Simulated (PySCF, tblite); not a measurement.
# C2H10B3N: geometry, infrared bands and NMR shifts

Aim: predict the infrared bands and NMR shifts of C2H10B3N (`BN(BC)BC`).

Programs: tblite 0.8.0 and PySCF 2.14.0, with density-fitted response routines of our own. Each step states its level of theory. These are calculated values for one molecule in the gas phase, unless marked as measured. Atoms count from 0, in the outputs and in this text.

## (1) Starting geometry

16 atoms, charge 0, multiplicity 1; geometry from: force field or distance geometry start.

Bonds of the start (Å): B0–N1 1.53, N1–B2 1.53, B2–C3 1.60, N1–B4 1.53, B4–C5 1.59, B0–H6 1.18, B0–H7 1.19, B2–H8 1.18, C3–H9 1.10, C3–H10 1.12, C3–H11 1.10, B4–H12 1.18, C5–H13 1.10, C5–H14 1.12, C5–H15 1.11.

## (2) Geometry optimisation with GFN2-xTB

Job settings and geometry (Å):

```
{"job": {"kind": "relax", "xc": "GFN2-xTB", "basis": "xTB"}, "charge": 0, "multiplicity": 1}
B     -0.398300     1.731700     1.346200
N     -0.223700     0.703600     0.231400
B     -1.113300    -0.502100     0.527900
C     -1.917300    -1.175300    -0.675400
B      1.229600     0.219600     0.272400
C      2.011400     0.026200    -1.102600
H     -0.353000     1.410600     2.480900
H     -0.139300     2.868300     1.121000
H     -1.102600    -1.032600     1.585100
H     -1.208300    -1.487500    -1.457000
H     -2.456000    -2.080500    -0.293900
H     -2.653500    -0.465400    -1.082300
H      1.718600    -0.161800     1.281800
H      1.456400    -0.667300    -1.759900
H      2.122900     1.016700    -1.603900
H      3.018700    -0.395200    -0.883100
```

The run is started by

```console
OMP_NUM_THREADS=1 python probes_run.py task.json out
```

The driver reads the jobs from task.json and runs them one after another.

Log:

```text
step      E/eV     max force
  0    -435.15963    2.303
  1    -435.37477    1.435
  2    -435.54351    0.999
  3    -435.58236    0.625
  4    -435.63096    0.582
  5    -435.65407    0.528
  6    -435.71649    0.675
  7    -435.75318    0.820
  8    -435.80849    0.831
  9    -435.88042    0.747
 10    -435.98239    1.029
 11    -436.10362    1.116
 12    -436.23257    0.857
 13    -436.32634    0.781
 14    -436.39524    0.647
 15    -436.47327    0.689
 16    -436.53935    0.659
 17    -436.53549    0.786
 18    -436.58736    0.335
 19    -436.60024    0.333
 20    -436.62870    0.355
 21    -436.64304    0.310
 22    -436.66712    0.398
 23    -436.68766    0.405
 24    -436.71992    0.501
 25    -436.74417    0.448
 26    -436.76215    0.470
 27    -436.77868    0.513
 28    -436.79945    0.504
 29    -436.82149    0.361
 30    -436.83995    0.332
 31    -436.85452    0.562
 32    -436.86740    0.438
 33    -436.87675    0.430
 34    -436.88586    0.353
 35    -436.89362    0.309
 36    -436.90485    0.137
 37    -436.90748    0.156
 38    -436.91070    0.130
 39    -436.91296    0.107
 40    -436.91499    0.072
 41    -436.91613    0.075
 42    -436.91699    0.079
 43    -436.91797    0.098
 44    -436.91916    0.113
 45    -436.92073    0.104
 46    -436.92317    0.134
 47    -436.92692    0.184
 48    -436.93166    0.176
 49    -436.93572    0.150
 50    -436.93835    0.140
 51    -436.94068    0.106
 52    -436.94258    0.102
 53    -436.94385    0.099
 54    -436.94495    0.084
 55    -436.94645    0.084
 56    -436.94834    0.111
 57    -436.95123    0.138
 58    -436.95425    0.122
 59    -436.95677    0.121
 60    -436.95875    0.094
 61    -436.96058    0.097
 62    -436.96215    0.074
 63    -436.96309    0.061
 64    -436.96369    0.067
 65    -436.96430    0.063
 66    -436.96543    0.063
 67    -436.96647    0.062
 68    -436.96739    0.055
 69    -436.96792    0.061
 70    -436.96837    0.062
 71    -436.96886    0.049
 72    -436.96929    0.044
 73    -436.96959    0.031
 74    -436.96975    0.028
 75    -436.96987    0.023
 76    -436.97000    0.022
 77    -436.97023    0.023
 78    -436.97047    0.031
 79    -436.97068    0.035
 80    -436.97085    0.041
 81    -436.97102    0.041
 82    -436.97124    0.035
 83    -436.97151    0.031
 84    -436.97177    0.037
 85    -436.97204    0.046
 86    -436.97236    0.057
 87    -436.97263    0.087
 88    -436.97352    0.096
 89    -436.97476    0.091
 90    -436.97779    0.355
 91    -436.97956    0.141
 92    -436.98226    0.122
 93    -436.96863    0.727
 94    -436.98602    0.122
 95    -436.98905    0.135
 96    -436.99358    0.574
 97    -436.99909    0.186
 98    -437.00237    0.240
 99    -437.00360    0.442
100    -437.00675    0.327
101    -437.00879    0.295
102    -437.01549    0.224
103    -437.02045    0.209
104    -437.02744    0.249
105    -437.03302    0.240
106    -437.04173    0.311
107    -437.04738    0.357
108    -437.05195    0.330
109    -437.05659    0.208
110    -437.06341    0.211
111    -437.07324    0.248
112    -437.08300    0.231
113    -437.08903    0.248
114    -437.09293    0.144
115    -437.09502    0.117
116    -437.09656    0.166
117    -437.09852    0.203
118    -437.10243    0.221
119    -437.10673    0.165
120    -437.11175    0.165
121    -437.11762    0.144
122    -437.12413    0.179
123    -437.12954    0.190
124    -437.11789    0.405
125    -437.13549    0.132
126    -437.13787    0.112
127    -437.14185    0.097
128    -437.14351    0.119
129    -437.14503    0.083
130    -437.14619    0.067
131    -437.14673    0.077
132    -437.14721    0.052
133    -437.14759    0.039
134    -437.14796    0.034
135    -437.14827    0.041
136    -437.14857    0.042
137    -437.14883    0.046
138    -437.14903    0.045
139    -437.14927    0.054
140    -437.14958    0.052
141    -437.15011    0.060
142    -437.15050    0.061
143    -437.15152    0.059
144    -437.15274    0.085
145    -437.15473    0.104
146    -437.15717    0.112
147    -437.15948    0.101
148    -437.16093    0.069
149    -437.15941    0.256
150    -437.16237    0.086
151    -437.16300    0.068
152    -437.16488    0.085
153    -437.16562    0.087
154    -437.16706    0.082
155    -437.16774    0.093
156    -437.16849    0.055
157    -437.16897    0.076
158    -437.16956    0.063
159    -437.17004    0.053
160    -437.17048    0.045
161    -437.17083    0.034
162    -437.17113    0.037
163    -437.17134    0.032
164    -437.17150    0.024
165    -437.17162    0.028
166    -437.17172    0.027
167    -437.17184    0.023
168    -437.17204    0.025
169    -437.17219    0.035
170    -437.17243    0.038
171    -437.17260    0.028
172    -437.17272    0.028
173    -437.17282    0.028
174    -437.17294    0.022
175    -437.17307    0.024
176    -437.17321    0.032
177    -437.17332    0.036
178    -437.17344    0.034
179    -437.17357    0.025
180    -437.17369    0.023
181    -437.17377    0.021
182    -437.17382    0.016
183    -437.17387    0.016
184    -437.17392    0.015
185    -437.17395    0.014
186    -437.17399    0.014
187    -437.17402    0.013
188    -437.17405    0.013
189    -437.17408    0.011
190    -437.17409    0.008
```

Along the way: (not every step is listed) (the energy doesn't fall at every step)

| step | energy from step 0 (eV) | largest force (eV/Å) |
| --- | --- | --- |
| 0 | 0.0000 | 2.3033 |
| 1 | -0.2151 | 1.4345 |
| 2 | -0.3839 | 0.9986 |
| 3 | -0.4227 | 0.6249 |
| 4 | -0.4713 | 0.5820 |
| 5 | -0.4944 | 0.5277 |
| 6 | -0.5569 | 0.6753 |
| 7 | -0.5935 | 0.8199 |
| 8 | -0.6489 | 0.8313 |
| 25 | -1.5845 | 0.4478 |
| 42 | -1.7574 | 0.0791 |
| 59 | -1.7971 | 0.1207 |
| 76 | -1.8104 | 0.0218 |
| 93 | -1.8090 | 0.7272 |
| 110 | -1.9038 | 0.2111 |
| 127 | -1.9822 | 0.0970 |
| 144 | -1.9931 | 0.0852 |
| 161 | -2.0112 | 0.0338 |
| 178 | -2.0138 | 0.0337 |
| 185 | -2.0143 | 0.0145 |
| 186 | -2.0144 | 0.0137 |
| 187 | -2.0144 | 0.0127 |
| 188 | -2.0144 | 0.0128 |
| 189 | -2.0145 | 0.0114 |
| 190 | -2.0145 | 0.0075 |

Distances of close pairs at the start and the end, largest changes first:

| bond | before (Å) | after (Å) | change (Å) |
| --- | --- | --- | --- |
| B0–N1 | 1.527 | 1.425 | -0.101 |
| N1–B4 | 1.532 | 1.441 | -0.092 |
| N1–B2 | 1.527 | 1.439 | -0.088 |
| C3–H10 | 1.120 | 1.090 | -0.030 |
| C5–H14 | 1.116 | 1.090 | -0.026 |
| C5–H15 | 1.114 | 1.090 | -0.024 |
| C5–H13 | 1.105 | 1.086 | -0.019 |
| B2–C3 | 1.596 | 1.578 | -0.018 |

The next job starts from the end point, and lists it.

## (3) Infrared spectrum with GFN2-xTB

Job settings and geometry (Å):

```
{"job": {"kind": "ir", "xc": "GFN2-xTB", "basis": "xTB"}, "charge": 0, "multiplicity": 1}
B     -0.187027     1.398007     1.893648
N     -0.077521     0.545331     0.756776
B     -1.271559    -0.094826     0.271552
C     -1.241668    -1.485051    -0.474584
B      1.225879     0.380823     0.165504
C      1.424213     0.142231    -1.381509
H     -1.244173     1.712739     2.284569
H      0.780271     1.781706     2.429437
H     -2.311267     0.397891     0.504463
H     -0.252953    -1.922635    -0.573859
H     -1.870794    -2.200491     0.055567
H     -1.674894    -1.400494    -1.470820
H      2.175129     0.499987     0.845710
H      0.504665     0.144115    -1.959340
H      2.078157     0.911496    -1.792579
H      1.935944    -0.801884    -1.565946
```

Log:

```text
mode    cm-1     km/mol
  1      55.5      4.52
  2      94.1      0.57
  3     141.9      0.28
  4     148.3      1.63
  5     202.4      0.06
  6     248.2      1.56
  7     278.5      2.73
  8     348.0      3.74
  9     407.9      2.07
 10     492.5      0.08
 11     626.3     23.21
 12     641.6      1.32
 13     725.3      2.67
 14     821.3     16.61
 15     854.8      1.35
 16     861.9     95.53
 17     863.1    339.54
 18     905.7      3.28
 19     957.2      0.38
 20    1013.6     35.15
 21    1025.4     20.15
 22    1115.7      5.93
 23    1118.0     14.95
 24    1232.6     45.85
 25    1283.9    503.17
 26    1298.1    599.72
 27    1382.0     12.34
 28    1386.8     45.96
 29    1480.2      3.50
 30    1492.1      0.25
 31    1498.3      0.44
 32    1499.9      1.74
 33    2603.1    202.39
 34    2604.2     15.98
 35    2628.6    184.24
 36    2652.0    213.41
 37    2996.8     47.71
 38    2998.3     13.00
 39    3014.6      9.47
 40    3016.2     38.53
 41    3052.5     43.14
 42    3055.8     23.80
```

The strongest bands and the atoms that carry them (share of the mass-weighted mode):

| cm⁻¹ | km/mol | atoms |
| --- | --- | --- |
| 862 | 95.5 | B4 20 %, H12 13 %, H15 13 %, H14 11 % |
| 863 | 339.5 | B2 18 %, H11 12 %, H8 12 %, H6 11 % |
| 1284 | 503.2 | N1 44 %, B4 25 %, B2 23 % |
| 1298 | 599.7 | N1 35 %, B0 30 % |
| 2603 | 202.4 | H12 56 %, H8 34 % |
| 2629 | 184.2 | H7 49 %, H6 41 % |
| 2652 | 213.4 | H6 47 %, H7 40 %, B0 11 % |
| 2997 | 47.7 | H10 45 %, H11 28 % |

## (4) NMR shieldings: PBE0/pcSseg-1

The job, as its differences from that of step 3:

```diff
@@ -1,2 +1,2 @@
-{"job": {"kind": "ir", "xc": "GFN2-xTB", "basis": "xTB"}, "charge": 0, "multiplicity": 1}
+{"job": {"kind": "nmr", "xc": "PBE0", "basis": "pcSseg-1"}, "charge": 0, "multiplicity": 1}
 B     -0.187027     1.398007     1.893648
```

Method: GIAO PBE0/pcSseg-1 NMR shielding, non-relativistic, gas phase.

Log:

```text
coarse grid: 12696 points
cycle   1  E = -211.2128107029  dE =  3.359e-01  |g| = 4.767e-01  |ddm| = 3.244e+00
cycle   2  E = -211.2000949962  dE =  1.272e-02  |g| = 5.422e-01  |ddm| = 7.664e-01
cycle   3  E = -211.2704098575  dE = -7.031e-02  |g| = 7.157e-02  |ddm| = 4.268e-01
cycle   4  E = -211.2713606973  dE = -9.508e-04  |g| = 2.939e-02  |ddm| = 5.981e-02
cycle   5  E = -211.2715465897  dE = -1.859e-04  |g| = 4.829e-03  |ddm| = 2.190e-02
cycle   6  E = -211.2715530334  dE = -6.444e-06  |g| = 1.211e-03  |ddm| = 6.119e-03
final grid: 120752 points
cycle   7  E = -211.3004531073  dE = -5.127e-05  |g| = 8.744e-03  |ddm| = 2.795e-02
cycle   8  E = -211.3004457876  dE =  7.320e-06  |g| = 1.056e-02  |ddm| = 1.518e-02
cycle   9  E = -211.3004722591  dE = -2.647e-05  |g| = 1.218e-03  |ddm| = 7.905e-03
cycle  10  E = -211.3004725718  dE = -3.127e-07  |g| = 2.539e-04  |ddm| = 8.357e-04
cycle  11  E = -211.3004725852  dE = -1.343e-08  |g| = 6.473e-05  |ddm| = 2.320e-04
cycle  12  E = -211.3004725864  dE = -1.242e-09  |g| = 1.183e-05  |ddm| = 7.922e-05
cycle  13  E = -211.3004725865  dE = -3.411e-11  |g| = 2.854e-06  |ddm| = 1.301e-05
converged SCF energy = -211.3004725865

GIAO shielding tensors (ppm)
atom      isotropic    diamagn.    paramagn.     s11        s22        s33       span
  0 B       45.314     194.039    -148.724     -4.685     29.194    111.434    116.119
  1 N       19.280     324.804    -305.524   -115.002    -71.805    244.648    359.650
  2 B       35.173     193.239    -158.066    -30.290     30.739    105.070    135.361
  3 C      171.800     254.911     -83.111    151.159    178.565    185.675     34.516
  4 B       34.227     193.250    -159.022    -31.761     29.260    105.184    136.945
  5 C      171.238     254.844     -83.606    150.570    177.898    185.244     34.674
  6 H       25.840      29.960      -4.119     23.279     26.556     27.687      4.408
  7 H       25.845      29.943      -4.098     23.258     26.548     27.730      4.472
  8 H       25.124      31.227      -6.103     22.108     25.274     27.991      5.883
  9 H       31.174      34.194      -3.020     26.862     31.276     35.384      8.522
 10 H       30.781      29.953       0.827     27.163     28.346     36.833      9.670
 11 H       30.562      30.762      -0.200     26.879     29.473     35.333      8.455
 12 H       25.062      31.224      -6.162     22.011     25.274     27.901      5.889
 13 H       31.159      34.092      -2.932     26.987     31.301     35.190      8.203
 14 H       30.745      29.941       0.804     27.141     28.302     36.792      9.651
 15 H       30.538      30.785      -0.247     26.831     29.541     35.242      8.410
```

It took 31 s on 1 thread of Arm Neoverse N1, shared host; peak memory 0.72 GiB.

The references, computed at this level on geometries of the same kind, shield at (ppm): ¹H TMS 31.72, ¹³C TMS 186.9, ¹⁵N NH3 267.7, ¹¹B BF3·OEt2 100.1. Their shielding less the atom's gives the shift. The references are single molecules in the gas phase, so shifts against H2O, NH3, PH3, H3PO4 or CFCl3 are not on the usual liquid scales and can be off by tens of ppm. Atoms listed in one row are averaged.

| atoms | environment | σ (ppm) | δ (ppm) | δ scaled to CDCl3 |
| --- | --- | --- | --- | --- |
| C3, C5 | methyl carbon bonded to B | 171.5 | 15.4 | 13.1 |
| H8, H12 | hydrogen on a boron bonded to C, N | 25.09 | 6.62 | – |
| H6, H7 | hydrogen on a boron bonded to N | 25.84 | 5.87 | – |
| H9, H10, H11, H13, H14, H15 | hydrogen on a methyl carbon bonded to B | 30.83 | 0.89 | 0.94 |
| B2, B4 | boron bonded to C, N, H | 34.7 | 65.4 | – |
| B0 | boron bonded to N, 2 H | 45.3 | 54.8 | – |
| N1 | nitrogen bonded to 3 B | 19.3 | 248.4 | – |

The scaled column applies a straight-line fit of computed shieldings to shifts measured in CDCl3 (root-mean-square error 0.16 ppm for H, 1.9 ppm for C).

The run also stored atomic charges by several schemes (e):

| atoms | Mulliken | IAO | Hirshfeld | ESP fit |
| --- | --- | --- | --- | --- |
| B0 | 0.17 | 0.07 | 0.15 | 0.28 |
| N1 | -0.64 | -0.36 | -0.20 | -0.41 |
| B2, B4 | 0.35 | 0.24 | 0.20 | 0.58 |
| C3, C5 | -0.54 | -0.58 | -0.19 | -0.75 |

Mayer bond orders: B0–N1 1.16, N1–B2 1.06, B2–C3 1.05, N1–B4 1.05, B4–C5 1.05.

## (5) Summary of results

| quantity | value |
| --- | --- |
| strongest single infrared mode (GFN2-xTB) | 1298 cm⁻¹, 600 km/mol |
| zero-point energy (GFN2-xTB) | 78.8 kcal/mol |
| ¹³C shifts against TMS (PBE0/pcSseg-1, means over atoms taken as alike) | 15.4 ppm |
| ¹H shifts against TMS (PBE0/pcSseg-1, means over atoms taken as alike) | 6.62, 5.87, 0.89 ppm |
| ¹¹B shifts against BF3·OEt2 (PBE0/pcSseg-1, means over atoms taken as alike) | 65.4, 54.8 ppm |
| ¹⁵N shifts against NH3 (PBE0/pcSseg-1) | 248.4 ppm |

Relaxing lowered the energy by 2.014 eV in 190 steps; the close pair that moved most is B0–N1, from 1.527 to 1.425 Å. No mode is imaginary among the 42: a minimum at this level. GFN2-xTB is a fitted tight-binding method: band positions and strengths are rough. Its intensities can rank the bands wrongly. At PBE0/pcSseg-1: The widest tensor belongs to N1: span 360 ppm, with a paramagnetic part of -306 ppm.
